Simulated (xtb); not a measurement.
# C2H8Sn (SnEtH3) at GFN2-xTB

Aim: the solvation energy at fixed shape (GBSA, toluene) of C2H8Sn (SnEtH3) at GFN2-xTB, from 2 runs. 

The results are computed with xtb 6.7.1.

4 further runs of the same task are left out: 4 set aside as unsound or not needed.

## (1) The system as given

The species is C2H8Sn (11 atoms), meant as a singlet with charge 0. SMILES: `[H][Sn]([H])([H])[CH2]C`. Geometry: a GFN2-xTB relaxation, a rough one for these elements and not checked as a minimum.

Bond lengths: Sn1–C2 2.168 Å, C2–C3 1.516 Å, C2–H4 1.089 Å, C2–H5 1.089 Å, C3–H6 1.089 Å, C3–H7 1.087 Å, C3–H8 1.087 Å, Sn1–H9 1.663 Å, Sn1–H10 1.663 Å, Sn1–H11 1.664 Å. Some angles: Sn1–C2–C3 113.4°, Sn1–C2–H4 108.1°, Sn1–C2–H5 108.0°, C3–C2–H4 110.0°, C3–C2–H5 110.0°, C2–Sn1–H9 112.1°, C2–Sn1–H10 112.3°, C2–Sn1–H11 112.5°, C2–C3–H6 109.9°, C2–C3–H7 111.1°.

## (2) Energy and gradient at GFN2-xTB

.CHRG reads:

```
0
```

.UHF reads:

```
0
```

mol.coord reads:

```
$coord
     -0.584983619139     -0.800960417923     -2.880755196163  sn
     -0.534244472693     -0.765490258563      1.216511192728  c
      0.998644667820      1.389629003005      2.317333352106  c
      0.220852292185     -2.566493741638      1.863269958881  h
     -2.479509648121     -0.653410602112      1.876724808888  h
      0.942406418351      1.311073088004      4.372410512637  h
      2.963449611377      1.278116264391      1.726453787458  h
      0.252524102034      3.210342329559      1.726642760071  h
      2.311985427173     -0.811051555428     -4.098305738260  h
     -2.022063645133      1.725414438090     -4.075761305593  h
     -2.069080031114     -3.317187444646     -4.044524132753  h
$end
```

Started as:

```
$ xtb --json --grad -- mol.coord > mol.out 2> xtb.err
```

Output:

```text
* xtb version 6.7.1
[...]
          :  # basis functions                  26          :
[...]
          :  # electrons                        20          :
[...]
          :  Hamiltonian                  GFN2-xTB          :
[...]
          :  net charge                          0          :
          :  unpaired electrons                  0          :
[...]
   *** convergence criteria satisfied after 12 iterations ***
[...]
         ::                     SUMMARY                     ::
         :::::::::::::::::::::::::::::::::::::::::::::::::::::
         :: total energy             -10.418046603309 Eh    ::
         :: gradient norm              0.000307715831 Eh/a0 ::
         :: HOMO-LUMO gap              6.673749738124 eV    ::
         ::.................................................::
         :: SCC energy               -10.534721640103 Eh    ::
         :: -> isotropic ES            0.001889404688 Eh    ::
         :: -> anisotropic ES          0.002196524015 Eh    ::
         :: -> anisotropic XC          0.005706754735 Eh    ::
         :: -> dispersion             -0.005154886266 Eh    ::
         :: repulsion energy           0.116675036794 Eh    ::
         :: add. restraining           0.000000000000 Eh    ::
         :: total charge               0.000000000000 e     ::
         :::::::::::::::::::::::::::::::::::::::::::::::::::::
[...]
        10        2.0000           -0.4131622             -11.2427 (HOMO)
        11                         -0.1679064              -4.5690 (LUMO)
[...]
     #   Z          covCN         q      C6AA      α(0)
     1  50          3.724     0.019   334.711    33.368
     2   6          3.703    -0.067    21.939     6.697
     3   6          3.793    -0.091    22.252     6.718
     4   1          0.926     0.025     2.662     2.552
     5   1          0.926     0.025     2.661     2.551
     6   1          0.925     0.029     2.598     2.521
     7   1          0.925     0.028     2.612     2.528
     8   1          0.925     0.028     2.612     2.528
     9   1          0.934     0.003     3.004     2.710
    10   1          0.934     0.003     3.007     2.711
    11   1          0.934    -0.002     3.097     2.752
[...]
     #   Z sym  total        # sym  WBO       # sym  WBO       # sym  WBO
 ---------------------------------------------------------------------------
     1  50      3.002 --     9      0.772    10      0.772    11      0.769
                             2      0.718
     2   6      3.993 --     3      1.045     4      0.986     5      0.986
                             1      0.718
     3   6      3.997 --     2      1.045     8      0.995     7      0.995
                             6      0.981
     4   1      0.999 --     2      0.986
     5   1      0.999 --     2      0.986
     6   1      0.994 --     3      0.981
     7   1      0.999 --     3      0.995
     8   1      0.999 --     3      0.995
     9   1      1.000 --     1      0.772
    10   1      1.000 --     1      0.772
[...]
molecular dipole:
                 x           y           z       tot (Debye)
 q only:        0.001       0.004      -0.046
   full:        0.037       0.048       0.642       1.639
molecular quadrupole (traceless):
[...]
          | TOTAL ENERGY              -10.418046603309 Eh   |
          | GRADIENT NORM               0.000307715831 Eh/α |
          | HOMO-LUMO GAP               6.673749738124 eV   |
           -------------------------------------------------
[...]
```

Standard error:

```text
normal termination of xtb
```

Run time: 0.026 s. Hardware: 1 thread of Arm Neoverse V1, shared host.

## (3) Vibrations with a bias potential at GFN2-xTB (GBSA toluene)

in.coord reads:

```
$coord angs
    -0.3095600    -0.4238500    -1.5244300  Sn
    -0.2827100    -0.4050800     0.6437500  C
     0.5284600     0.7353600     1.2262800  C
     0.1168700    -1.3581300     0.9860000  H
    -1.3121000    -0.3457700     0.9931200  H
     0.4987000     0.6937900     2.3137800  H
     1.5681900     0.6763500     0.9136000  H
     0.1336300     1.6988400     0.9137000  H
     1.2234500    -0.4291900    -2.1687300  H
    -1.0700300     0.9130500    -2.1568000  H
    -1.0949100    -1.7553800    -2.1402700  H
$end
```

Started as:

```
$ xtb in.coord --bhess sloppy --json --gbsa toluene --chrg 0 -P 1 | tee out.txt
```

Output (excerpt; [...] marks lines left out):

```text
* xtb version 6.7.1
[...]
      * Solvation model:               GBSA
        Solvent                        toluene
[...]
        Solvent mass                       9.2140E+01 g/mol
[...]
          :  # basis functions                  26          :
[...]
          :  # electrons                        20          :
[...]
          :  Hamiltonian                  GFN2-xTB          :
[...]
          :  net charge                          0          :
          :  unpaired electrons                  0          :
[...]
   *** convergence criteria satisfied after 12 iterations ***
[...]
         ::                     SUMMARY                     ::
         :::::::::::::::::::::::::::::::::::::::::::::::::::::
         :: total energy             -10.423397889929 Eh    ::
         :: w/o Gsasa/hb/shift       -10.418065283092 Eh    ::
         :: gradient norm              0.001107022303 Eh/a0 ::
         :: HOMO-LUMO gap              6.676541641498 eV    ::
         ::.................................................::
         :: SCC energy               -10.540072926727 Eh    ::
         :: -> isotropic ES            0.001944750261 Eh    ::
         :: -> anisotropic ES          0.002153331432 Eh    ::
         :: -> anisotropic XC          0.005704075332 Eh    ::
         :: -> dispersion             -0.005154888281 Eh    ::
         :: -> Gsolv                  -0.005353985606 Eh    ::
         ::    -> Gelec               -0.000021378769 Eh    ::
         ::    -> Gsasa               -0.009856486709 Eh    ::
         ::    -> Ghb                  0.000000000000 Eh    ::
         ::    -> Gshift               0.004523879872 Eh    ::
[...]
        10        2.0000           -0.4136409             -11.2557 (HOMO)
        11                         -0.1682825              -4.5792 (LUMO)
[...]
molecular dipole:
                 x           y           z       tot (Debye)
 q only:        0.001       0.004      -0.067
   full:        0.037       0.049       0.631       1.612
molecular quadrupole (traceless):
[...]
          | TOTAL ENERGY              -10.423397889384 Eh   |
          | TOTAL ENTHALPY            -10.333640179026 Eh   |
          | TOTAL FREE ENERGY         -10.370914568934 Eh   |
          | GRADIENT NORM               0.001106962795 Eh/α |
[...]
```

Standard error:

```text
normal termination of xtb
```

Wall time 0.23 s (1 thread of Arm Neoverse V1, shared host).

## (4) What came out

At GFN2-xTB:

| quantity | value |
| --- | --- |
| gas phase: total energy | -10.41805 Eh |
| gas phase: dipole moment | 1.64 D |
| gas phase: HOMO energy | -11.24 eV |
| gas phase: LUMO energy | -4.57 eV |
| gas phase: HOMO–LUMO gap | 6.67 eV |
| gas phase: dispersion energy | -13.53 kJ/mol |
| gas phase: largest force on an atom | 0.009 eV/Å |
| gas phase: mean polarisability (D4 model) | 67.6 bohr³ |
| GBSA, toluene: total energy | -10.42340 Eh |
| GBSA, toluene: dipole moment | 1.61 D |
| GBSA, toluene: HOMO energy | -11.26 eV |
| GBSA, toluene: LUMO energy | -4.58 eV |
| GBSA, toluene: HOMO–LUMO gap | 6.68 eV |
| GBSA, toluene: dispersion energy | -13.53 kJ/mol |
| GBSA, toluene: solvent term in the energy | -14.1 kJ/mol |
| GBSA, toluene: mean polarisability (D4 model) | 67.6 bohr³ |
| GBSA, toluene: lowest harmonic wavenumber | 59 cm⁻¹ |
| GBSA, toluene: highest harmonic wavenumber | 3032 cm⁻¹ |
| GBSA, toluene: zero-point energy | 216.9 kJ/mol |
| energy change from gas to solvent at fixed shape | -0.146 eV |

What this shows: The solvent model (GBSA, toluene) lowers the energy by 0.15 eV (−14.0 kJ/mol) at the same shape. Mulliken charges (gas phase) run from -0.09 on C3 to +0.03 on H6. All 27 modes (GBSA, toluene) are real. The vibrations (GBSA, toluene) are taken at a shape not relaxed at this level, so they aren't the harmonic values of a minimum.
